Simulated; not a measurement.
# Ta3Sb: one candidate structure, part 2 of 2

Aim: relax Ta3Sb from this start, TiAl3 (D0_22) type (I4/mmm, No. 139), and see where it ends.

DFT PBE, scalar-relativistic, plane waves, PAW. The steps go on from the part before.

## 4. Relaxing cell and atoms

input.yaml reads:

```yaml
crystal:
  lattice:
    - [-2.058465605, 2.058465605, 4.4627737658]
    - [2.058465605, -2.058465605, 4.4627737658]
    - [2.058465605, 2.058465605, -4.4627737658]
  atoms:
    - { symbol: Ta, position: [0.5, 0.5, 0.0] }
    - { symbol: Ta, position: [0.25, 0.75, 0.5] }
    - { symbol: Ta, position: [0.75, 0.25, 0.5] }
    - { symbol: Sb, position: [0.0, 0.0, 0.0] }
basis:
  ecutwfc: 420
kpoints:
  mp_grid: { grid: [16, 16, 16] }
hamiltonian:
  xc: pbe
scf:
  occupations: { method: gaussian, width: 0.1 }
output:
  forces: true
  stress: true
  eigenvalues: true
relax:
  adjacent_minimum: "off"
  f_tol: 0.01
  max_steps: 80
  cell: { stress_tol: 0.05 }
```

On the command line:

```bash
> dft run input.yaml --threads 1 --pin off --max-ram 2560MiB --backend cpu --events-out ev --progress --plain --runs-dir out
```

Log:

```text
Warning: RAYON_NUM_THREADS=1 ignored (pool sized by the plan → 1); use --threads N
Engine: dft, x86_64-unknown-linux-gnu
Pseudopotentials: kind: paw
Pseudopotential: Ta, paw, valence charge 13, recommended cutoff 420 eV (normal), Ta.paw
Pseudopotential: Sb, paw, valence charge 15, recommended cutoff 420 eV (normal), Sb.paw
Functional definition: PBE
  parameter kappa = 0.804
  parameter beta = 0.06672455060314922
  exchange = pbe_x(kappa = kappa, mu = beta*pi^2/3)
  correlation = pbe_c(beta = beta)
Crystal: 4 atoms, lattice volume = 75.640 Å³
Basis set: ecut = 420 eV, 1467 PW (Γ), exchange–correlation on 72×72×72 points (8 copies of the dense FFT grid, shifted against one another)
Bands: 33, of which v1, the nominal top of the filled ones, is band 27 counted from 1 (26 counted from 0)
Symmetry: 16 space group operations
Space group: I4/mmm (ITA 139), of the structure as read, at distance tolerance 4.2e-5 Å
k-points: 349 of 4096
Non-local potential: Ta, projectors of the file, l = 0: 3, l = 1: 2, l = 2: 2, l = 3: 1
Non-local potential: Sb, projectors of the file, l = 0: 2, l = 1: 2, l = 2: 2, l = 3: 2
PAW form: soft (Blöchl's): semilocal exchange-correlation on the pseudo side does not see the compensation charge
PAW one-centre angular grid: Ta, 590 points (default); XC on 64 Gauss nodes
PAW one-centre angular grid: Sb, 590 points (default); XC on 64 Gauss nodes
Initial density: superposition of atomic densities (neutral atoms: chi_scale 0, normalization atom), corrected by the library's trained network
Initial wavefunctions: pseudopotential atomic-orbital guess
Functional: x = pbe(κ = 0.804, μ = 0.2195149727645171), c = pbe(β = 0.06672455060314922)
SCF iter   1: F=—  HF=-36280.866106 eV  |F-HF|=—  |Δ(HF+E_count)|=         —  Δρ=6.37e-3  dr2=2.10e-2  ethr=1.77e-3  ⟨swp⟩=5.7  Hψ=48827  notcnv=0
preconditioner: auto → Kerker (q_TF=auto, 2.579 Å⁻¹)  [metal: Δε(μ)=0.013 eV  Ē_g=5.404 eV  σ=0.100 eV  W_gap=0.08  n_scr=22 (ndim 8)  ℏωp=19.1 eV  f_vac=0.000  D(μ)=1.68/eV (n_scr^D=10)]
SCF iter   2: F=—  HF=-36280.863891 eV  |F-HF|=—  |Δ(HF+E_count)|=   2.22e-3  Δρ=3.80e-3  dr2=8.04e-3  ethr=3.88e-5  ⟨swp⟩=1.0  Hψ=14309  notcnv=0
SCF iter   3: F=—  HF=-36280.862694 eV  |F-HF|=—  |Δ(HF+E_count)|=   1.20e-3  Δρ=4.33e-4  dr2=1.70e-4  ethr=1.49e-5  ⟨swp⟩=2.0  Hψ=14355  notcnv=0
SCF iter   4: F=—  HF=-36280.862662 eV  |F-HF|=—  |Δ(HF+E_count)|=   3.18e-5  Δρ=1.37e-4  dr2=1.67e-5  ethr=3.15e-7  ⟨swp⟩=2.0  Hψ=14431  notcnv=0
SCF iter   5: F=—  HF=-36280.862655 eV  |F-HF|=—  |Δ(HF+E_count)|=   7.08e-6  Δρ=2.52e-5  dr2=5.60e-7  ethr=3.10e-8  ⟨swp⟩=2.0  Hψ=14570  notcnv=0
SCF iter   6: F=-36280.862655 eV  HF=-36280.862655 eV  |F-HF|=5.20e-9  |Δ(HF+E_count)|=   7.54e-8  Δρ=4.96e-6  dr2=1.53e-8  ethr=1.85e-10  ⟨swp⟩=9.2  Hψ=46599  notcnv=0
SCF 1 converged in 6 iterations: F = -36280.862655 eV  dr2 = 1.53e-8
relax step   1: F+E_penalty+E_count = -36280.86265459 eV  Δ(F+E_penalty+E_count) = +0.000e0 eV  max|allowed force component| = 1.952e-18 eV/Å  Δτ_max = 0.0000 Å  P = -0.237 GPa  Ω = 75.640 Å³  (6 SCF iters, dr2 threshold 1.00e-7 eV, accepted)
Crystal: 4 atoms, lattice volume = 75.262 Å³
Basis set: ecut = 420 eV, 1451 PW (Γ), exchange–correlation on 72×72×72 points (8 copies of the dense FFT grid, shifted against one another)
Initial density: handed on by an earlier stage of this run
Initial wavefunctions: those handed on with the density
iter 1 solved again at ethr=4.53e-7 eV; its pass at ethr=3.10e-3 eV (dr2=2.45e-4 eV) is discarded
SCF iter   1: F=—  HF=-36280.862491 eV  |F-HF|=—  |Δ(HF+E_count)|=         —  Δρ=5.33e-4  dr2=3.18e-4  ethr=4.53e-7  ⟨swp⟩=3.0  Hψ=62093  notcnv=0
preconditioner: auto → Kerker (q_TF=auto, 2.581 Å⁻¹)  [metal: Δε(μ)=0.011 eV  Ē_g=5.441 eV  σ=0.100 eV  W_gap=0.06  n_scr=14 (ndim 8)  ℏωp=19.1 eV  f_vac=0.000  D(μ)=1.73/eV (n_scr^D=10)]
SCF iter   2: F=—  HF=-36280.862451 eV  |F-HF|=—  |Δ(HF+E_count)|=   4.06e-5  Δρ=3.12e-4  dr2=1.15e-4  ethr=4.53e-7  ⟨swp⟩=1.5  Hψ=11715  notcnv=0
SCF iter   3: F=—  HF=-36280.862426 eV  |F-HF|=—  |Δ(HF+E_count)|=   2.48e-5  Δρ=3.57e-5  dr2=2.09e-6  ethr=2.12e-7  ⟨swp⟩=2.0  Hψ=14751  notcnv=0
iter 4 did not close the SCF: its close was put off for the readings that it lacked (scf_convergence_deferred on its scf_iter line)
SCF iter   4: F=-36280.862425 eV  HF=-36280.862425 eV  |F-HF|=4.48e-8  |Δ(HF+E_count)|=   5.13e-7  Δρ=1.12e-5  dr2=8.61e-8  ethr=3.87e-9  ⟨swp⟩=2.0  Hψ=14980  notcnv=0
iter 5 did not close the SCF: its close was put off for the readings that it lacked (scf_convergence_deferred on its scf_iter line)
SCF iter   5: F=-36280.862425 eV  HF=-36280.862425 eV  |F-HF|=2.52e-9  |Δ(HF+E_count)|=   2.61e-8  Δρ=2.81e-6  dr2=6.24e-9  ethr=1.59e-10  ⟨swp⟩=2.0  Hψ=16456  notcnv=0
SCF iter   6: F=-36280.862425 eV  HF=-36280.862425 eV  |F-HF|=1.60e-10  |Δ(HF+E_count)|=   1.24e-9  Δρ=5.82e-7  dr2=3.09e-10  ethr=1.15e-11  ⟨swp⟩=1.0  Hψ=32989  notcnv=0
SCF 2 converged in 6 iterations: F = -36280.862425 eV  dr2 = 3.09e-10
relax step   2: F+E_penalty+E_count = -36280.86242544 eV  Δ(F+E_penalty+E_count) = +2.291e-4 eV  max|allowed force component| = 5.204e-18 eV/Å  Δτ_max = 0.0000 Å  P = +0.674 GPa  Ω = 75.262 Å³  energy of the carried Pulay correction = +1.434e-4 eV  (6 SCF iters, dr2 threshold 3.54e-7 eV, rejected (line search))
Crystal: 4 atoms, lattice volume = 75.544 Å³
iter 1 solved again at ethr=2.10e-7 eV; its pass at ethr=3.10e-3 eV (dr2=1.14e-4 eV) is discarded
SCF iter   1: F=—  HF=-36280.863020 eV  |F-HF|=—  |Δ(HF+E_count)|=         —  Δρ=3.03e-4  dr2=1.48e-4  ethr=2.10e-7  ⟨swp⟩=3.4  Hψ=62523  notcnv=0
preconditioner: auto → Kerker (q_TF=auto, 2.580 Å⁻¹)  [metal: Δε(μ)=0.011 eV  Ē_g=5.427 eV  σ=0.100 eV  W_gap=0.06  n_scr=22 (ndim 8)  ℏωp=19.1 eV  f_vac=0.000  D(μ)=1.74/eV (n_scr^D=10)]
SCF iter   2: F=—  HF=-36280.862998 eV  |F-HF|=—  |Δ(HF+E_count)|=   2.24e-5  Δρ=1.81e-4  dr2=5.65e-5  ethr=2.10e-7  ⟨swp⟩=1.8  Hψ=11997  notcnv=0
SCF iter   3: F=—  HF=-36280.862980 eV  |F-HF|=—  |Δ(HF+E_count)|=   1.76e-5  Δρ=2.30e-5  dr2=8.38e-7  ethr=1.05e-7  ⟨swp⟩=2.0  Hψ=14805  notcnv=0
SCF iter   4: F=—  HF=-36280.862982 eV  |F-HF|=—  |Δ(HF+E_count)|=   1.56e-6  Δρ=6.95e-6  dr2=3.90e-8  ethr=1.55e-9  ⟨swp⟩=2.0  Hψ=15057  notcnv=0
SCF iter   5: F=—  HF=-36280.862982 eV  |F-HF|=—  |Δ(HF+E_count)|=   1.24e-8  Δρ=1.69e-6  dr2=2.61e-9  ethr=7.23e-11  ⟨swp⟩=2.0  Hψ=14907  notcnv=0
SCF iter   6: F=—  HF=-36280.862982 eV  |F-HF|=—  |Δ(HF+E_count)|=  5.97e-10  Δρ=3.47e-7  dr2=9.88e-11  ethr=4.83e-12  ⟨swp⟩=2.2  Hψ=17020  notcnv=0
SCF iter   7: F=-36280.862982 eV  HF=-36280.862982 eV  |F-HF|=7.28e-12  |Δ(HF+E_count)|=    0.00e0  Δρ=5.86e-8  dr2=2.78e-12  ethr=1.00e-12  ⟨swp⟩=4.5  Hψ=36355  notcnv=0
SCF 3 converged in 7 iterations: F = -36280.862982 eV  dr2 = 2.78e-12
relax step   3: F+E_penalty+E_count = -36280.86298193 eV  Δ(F+E_penalty+E_count) = -3.273e-4 eV  max|allowed force component| = 6.505e-18 eV/Å  Δτ_max = 0.0000 Å  P = -0.008 GPa  Ω = 75.544 Å³  energy of the carried Pulay correction = +3.513e-5 eV  (7 SCF iters, accepted)
Initial wavefunctions: pseudopotential atomic-orbital guess (no wavefunctions were taken with the density)
iter 1 solved again at ethr=5.03e-9 eV; its pass at ethr=3.10e-3 eV (dr2=2.72e-6 eV) is discarded
SCF iter   1: F=—  HF=-36280.862951 eV  |F-HF|=—  |Δ(HF+E_count)|=         —  Δρ=4.23e-6  dr2=1.32e-9  ethr=5.03e-9  ⟨swp⟩=4.0  Hψ=86897  notcnv=0
preconditioner: auto → Kerker (q_TF=auto, 2.580 Å⁻¹)  [metal: Δε(μ)=0.011 eV  Ē_g=5.425 eV  σ=0.100 eV  W_gap=0.06  n_scr=22 (ndim 8)  ℏωp=19.1 eV  f_vac=0.000  D(μ)=1.74/eV (n_scr^D=10)]
SCF iter   2: F=—  HF=-36280.862949 eV  |F-HF|=—  |Δ(HF+E_count)|=   1.94e-6  Δρ=2.24e-6  dr2=3.71e-10  ethr=2.44e-12  ⟨swp⟩=2.8  Hψ=21074  notcnv=0
iter 3 did not close the SCF: its close was put off for the readings that it lacked (scf_convergence_deferred on its scf_iter line)
SCF iter   3: F=-36280.862949 eV  HF=-36280.862949 eV  |F-HF|=7.28e-12  |Δ(HF+E_count)|=  9.90e-10  Δρ=8.15e-8  dr2=2.38e-12  ethr=1.00e-12  ⟨swp⟩=3.0  Hψ=20868  notcnv=0
iter 4 did not close the SCF: its close was put off for the readings that it lacked (scf_convergence_deferred on its scf_iter line)
SCF iter   4: F=-36280.862949 eV  HF=-36280.862949 eV  |F-HF|=1.46e-11  |Δ(HF+E_count)|=  1.46e-11  Δρ=2.85e-8  dr2=3.54e-13  ethr=1.00e-12  ⟨swp⟩=1.0  Hψ=11517  notcnv=0
iter 5 did not close the SCF: its close was put off for the readings that it lacked (scf_convergence_deferred on its scf_iter line)
SCF iter   5: F=-36280.862949 eV  HF=-36280.862949 eV  |F-HF|=7.28e-12  |Δ(HF+E_count)|=  2.18e-11  Δρ=4.59e-9  dr2=2.33e-14  ethr=1.00e-12  ⟨swp⟩=1.0  Hψ=11517  notcnv=0
iter 6 did not close the SCF: its close was put off for the readings that it lacked (scf_convergence_deferred on its scf_iter line)
SCF iter   6: F=-36280.862949 eV  HF=-36280.862949 eV  |F-HF|=1.46e-11  |Δ(HF+E_count)|=    0.00e0  Δρ=1.19e-9  dr2=2.29e-15  ethr=1.00e-12  ⟨swp⟩=1.0  Hψ=11517  notcnv=0
SCF iter   7: F=-36280.862949 eV  HF=-36280.862949 eV  |F-HF|=7.28e-12  |Δ(HF+E_count)|=  7.28e-12  Δρ=2.54e-10  dr2=5.49e-17  ethr=1.00e-12  ⟨swp⟩=1.0  Hψ=24430  notcnv=0
SCF 4 converged in 7 iterations: F = -36280.862949 eV  dr2 = 5.49e-17
relax step   4: F+E_penalty+E_count = -36280.86294897 eV  Δ(F+E_penalty+E_count) = +3.296e-5 eV  max|allowed force component| = 5.204e-18 eV/Å  Δτ_max = 0.0000 Å  P = -0.009 GPa  Ω = 75.544 Å³  stress off target by 1.64e-2 GPa  SCF on the basis re-selected at this cell (its energy is not comparable with the rows above)  (7 SCF iters)
basis re-selected at this cell: Δ(F+E_penalty+E_count) = +3.296e-5 eV, ΔP = -0.000 GPa vs the last step (what re-selecting the basis moved, of the pressure what is left beyond the Pulay correction that the steps carried, after the strain that the cell walked since its last selection, with what the two solves' SCF thresholds leave and, on support functions, any second-order correction that the steps lacked; it is no measure of the basis error at this ecutwfc). This SCF's stress stands 1.64e-2 GPa from its target on what of the cell is left free (relax.cell.stress_tol is 5.00e-2 GPa) and its largest allowed force component is 5.20e-18 eV/Å (relax.f_tol is 1.00e-2 eV/Å): within both
SCF converged after 7 iterations
Free energy (F): -36280.862949 eV
Harris-Foulkes:  -36280.862949 eV  (|F-HF|=7.28e-12)
Internal energy: -36280.854249 eV  (E = F + TS)
E sigma→0 (E₀):  -36280.858599 eV
Entropy (-TS):   -0.008700 eV (-2.175 meV/atom)
Fermi energy:    18.294644 eV
--- Per-component energies (eV) ---
  E_band       = -402.166327
  E_kinetic    = 1307.932831
  E_local      = -2892.535157  (includes V_loc(G=0)·N_el)
  E_nonlocal   = 409.180191
  E_hartree    = 1161.671669
  E_xc         = -794.817577
  E_vxc        = -710.007077  (∫ρ·V_xc dr)
  E_paw        = -29769.080216  (= ΣΔE_a)
  E_vpaw       = -840.080924  (= ΣTr[D̂ρ^β])
  E_aug_tail   = 0.000469  (compensation charges beyond the density's cutoff)
  E_ewald      = -5703.206460
  E_smearing   = -0.008700  (= −TS)
  E_closure    = 0.000000  (closes the sum)
  Σ components = -36280.862949   (vs F -36280.862949, Δ=0.00e0)
--- Forces (eV/Å), atoms counted from 1 ---
  atom   1  Ta    -0.00000000     0.00000000     0.00000000
  atom   2  Ta     0.00000000     0.00000000     0.00000000
  atom   3  Ta    -0.00000000     0.00000000    -0.00000000
  atom   4  Sb     0.00000000     0.00000000     0.00000000
  max |Σ_I F_I| component: 6.07e-18 eV/Å
--- Stress (GPa, compression-positive) ---
       -0.016413       0.000000      -0.000000
        0.000000      -0.016413       0.000000
       -0.000000       0.000000       0.006982
  P = ⅓ Tr σ = -0.0086 GPa (-0.086 kbar)
--- Band table (eV; the first three rows and the last of 349) ---
  k-point 0: bands = ["-49.5003", "-49.4339", "-49.3848", "-16.2914", "-16.2398", "-16.2398", "-16.1433", "-16.1433", "-15.9492", "-15.6110", "-15.6110", "-15.5744", "-11.1679", "-11.1594", "-11.1397", "-11.1397", "-11.1327", "6.1625", "13.4142", "13.6013", "14.6943", "14.6943", "15.6212", "16.4213", "17.0828", "17.8177", "17.8177", "18.1089", "19.3600", "19.4995", "21.0260", "21.0260", "21.6386"]
  k-point 1: bands = ["-49.4988", "-49.4338", "-49.3864", "-16.2963", "-16.2335", "-16.2154", "-16.1554", "-16.1455", "-15.9400", "-15.6390", "-15.6092", "-15.5764", "-11.1665", "-11.1585", "-11.1400", "-11.1396", "-11.1323", "6.2377", "13.4770", "13.6415", "14.3463", "14.6580", "15.7422", "16.5192", "16.9981", "17.6086", "17.8533", "18.3901", "19.3382", "19.6273", "20.9993", "21.0851", "21.1298"]
  k-point 2: bands = ["-49.4948", "-49.4332", "-49.3908", "-16.3106", "-16.2146", "-16.1854", "-16.1512", "-16.1453", "-15.9179", "-15.7180", "-15.6040", "-15.5826", "-11.1640", "-11.1550", "-11.1409", "-11.1392", "-11.1310", "6.4532", "13.3211", "13.7490", "14.0337", "14.5715", "15.9594", "16.7923", "16.8550", "17.1193", "17.8533", "18.9446", "19.2803", "19.8673", "20.8011", "20.8268", "21.2825"]
  k-point 348: bands = ["-49.4674", "-49.4669", "-49.3849", "-16.3532", "-16.3532", "-16.1117", "-16.0061", "-16.0061", "-15.9386", "-15.7778", "-15.6301", "-15.6301", "-11.1678", "-11.1590", "-11.1440", "-11.1440", "-11.1398", "7.0587", "11.0648", "14.0309", "14.8051", "15.5826", "15.5826", "16.0613", "16.3364", "16.3364", "17.2023", "18.4113", "19.8340", "20.7835", "20.7835", "22.2253", "22.4697"]
--- Relaxed structure (3 steps of the walk, 2 accepted, 1 SCFs on fresh bases) ---
  F+E_penalty+E_count = -36280.86294897 eV   max|allowed force component| = 5.204e-18 eV/Å   (the final SCF, on the basis selected at the relaxed cell)
  cell:  # Å, volume = 75.5442 Å³
    - [-2.055441551232208, 2.055441551232208, 4.4702409517842945]
    - [2.055441551232208, -2.055441551232208, 4.4702409517842945]
    - [2.055441551232208, 2.055441551232208, -4.4702409517842945]
  atoms:
    - { symbol: Ta, position: [0.5000000000000001, 0.5000000000000001, -2.2800480343712525e-36] }
    - { symbol: Ta, position: [0.2500000000000001, 0.7499999999999999, 0.4999999999999999] }
    - { symbol: Ta, position: [0.7499999999999999, 0.2500000000000001, 0.4999999999999999] }
    - { symbol: Sb, position: [7.766329994706475e-37, -3.563374938747677e-36, -2.7867419392770295e-36] }
```

Wall time 99 s (1 thread of INTEL XEON PLATINUM 8581C at 2.30GHz (Emerald Rapids), shared host); peak memory 0.93 GiB.

Step by step:

```
step  energy from step 1 (eV/cell)  largest force component (eV/Å)  pressure (GPa)  volume (Å³)
   1                        0.0000                          0.0000           -0.24        75.64
   2                        0.0002                          0.0000            0.67        75.26
   3                       -0.0003                          0.0000           -0.01        75.54
   4                       -0.0003                          0.0000           -0.01        75.54
```

Step 1 is the start. Step 4 repeats the geometry before it on a plane-wave basis chosen anew for that cell, so its energy need not be comparable with the rows above. Step 2 was tried and not accepted.

Lengths and angles in the start's conventional setting:

|  | before | after | change |
| --- | --- | --- | --- |
| a (Å) | 4.117 | 4.111 | -0.1 % |
| b (Å) | 4.117 | 4.111 | -0.1 % |
| c (Å) | 8.926 | 8.940 | +0.2 % |
| volume (Å³/atom) | 18.91 | 18.89 | -0.1 % |
| shortest distance (Å) | 2.911 | 2.907 | -0.1 % |
| space group (0.01 Å) | I4/mmm | I4/mmm | same |

Forces and stress were held to the start's 16 operations: a distortion of lower symmetry was not tested.

## 5. Variant: ecutwfc 36.7 Ry, basis.precision f64, ecutrho_ratio 8, eigensolver.kind davidson

input.yaml reads:

```yaml
crystal:
  lattice:
    - [-2.0554415512, 2.0554415512, 4.4702409518]
    - [2.0554415512, -2.0554415512, 4.4702409518]
    - [2.0554415512, 2.0554415512, -4.4702409518]
  atoms:
    - { symbol: Ta, position: [0.5, 0.5, 0.0] }
    - { symbol: Ta, position: [0.25, 0.75, 0.5] }
    - { symbol: Ta, position: [0.75, 0.25, 0.5] }
    - { symbol: Sb, position: [0.0, 0.0, 0.0] }
basis:
  ecutwfc: "36.7 Ry"
  precision: f64
  ecutrho_ratio: 8
kpoints:
  mp_grid: { grid: [16, 16, 16] }
hamiltonian:
  xc: pbe
scf:
  occupations: { method: gaussian, width: 0.1 }
  eigensolver: { kind: davidson }
output:
  forces: true
  eigenvalues: true
  stress: true
```

On the command line:

```bash
> dft run input.yaml --threads 1 --pin off --max-ram 2560MiB --backend cpu --events-out ev --progress --plain --runs-dir out
```

Log, cut to the lines that bear on the results:

```text
Warning: RAYON_NUM_THREADS=1 ignored (pool sized by the plan → 1); use --threads N
[...]
Pseudopotentials: kind: paw
Pseudopotential: Ta, paw, valence charge 13, recommended cutoff 420 eV (normal), Ta.paw
Pseudopotential: Sb, paw, valence charge 15, recommended cutoff 420 eV (normal), Sb.paw
Functional definition: PBE
[...]
Crystal: 4 atoms, lattice volume = 75.544 Å³
[...]
--- Forces (eV/Å), atoms counted from 1 ---
  atom   1  Ta     0.00000000     0.00000000    -0.00000000
  atom   2  Ta    -0.00000000    -0.00000000     0.00000000
  atom   3  Ta     0.00000000    -0.00000000     0.00000000
  atom   4  Sb     0.00000000     0.00000000     0.00000000
[...]
--- Stress (GPa, compression-positive) ---
       -0.023107       0.000000       0.000000
        0.000000      -0.023107      -0.000000
        0.000000       0.000000      -0.000061
  P = ⅓ Tr σ = -0.0154 GPa (-0.154 kbar)
--- Band table (eV; the first three rows and the last of 349) ---
[...]
```

Wall time 43 s (1 thread of INTEL XEON PLATINUM 8581C at 2.30GHz (Emerald Rapids), shared host); peak memory 1 GiB.

| run | ending | energy change | pressure (GPa) | gap (eV) | force (eV/Å) | cycles | time |
| --- | --- | --- | --- | --- | --- | --- | --- |
| step 4 | converged | 0 | 0.0 | 0.00 | 0.00 | - | 99 s |
| variant | converged | -0.9 meV/atom | 0.0 | 0.00 | 0.00 | 7 | 43 s |

Changing the cutoff, arithmetic precision, numerical grids and solver moves the energy by -0.9 meV/atom.

## 6. Results

What follows sums up all 2 parts. Changes of volume or cell count from the first structure of part 1.

Formation energies count from the elements, computed with the same settings in runs not shown here.

```
                          quantity                                                                      value
               cell (conventional)  a = 4.111 Å, b = 4.111 Å, c = 8.940 Å, α = 90.00°, β = 90.00°, γ = 90.00°
                       space group                                                           I4/mmm (No. 139)
                            volume                                                              18.89 Å³/atom
                   gap on the mesh                                                               none (metal)
formation energy from the elements                                                             +0.095 eV/atom
```

**Reading.** The space group stayed I4/mmm, and from the first guess the volume went from 18.30 to 18.89 Å³/atom. The formation energy of +0.10 eV/atom is positive, so the elements lie lower than this structure; another structure of the compound can lie lower. Spin-orbit coupling is left out for Sb, Ta.
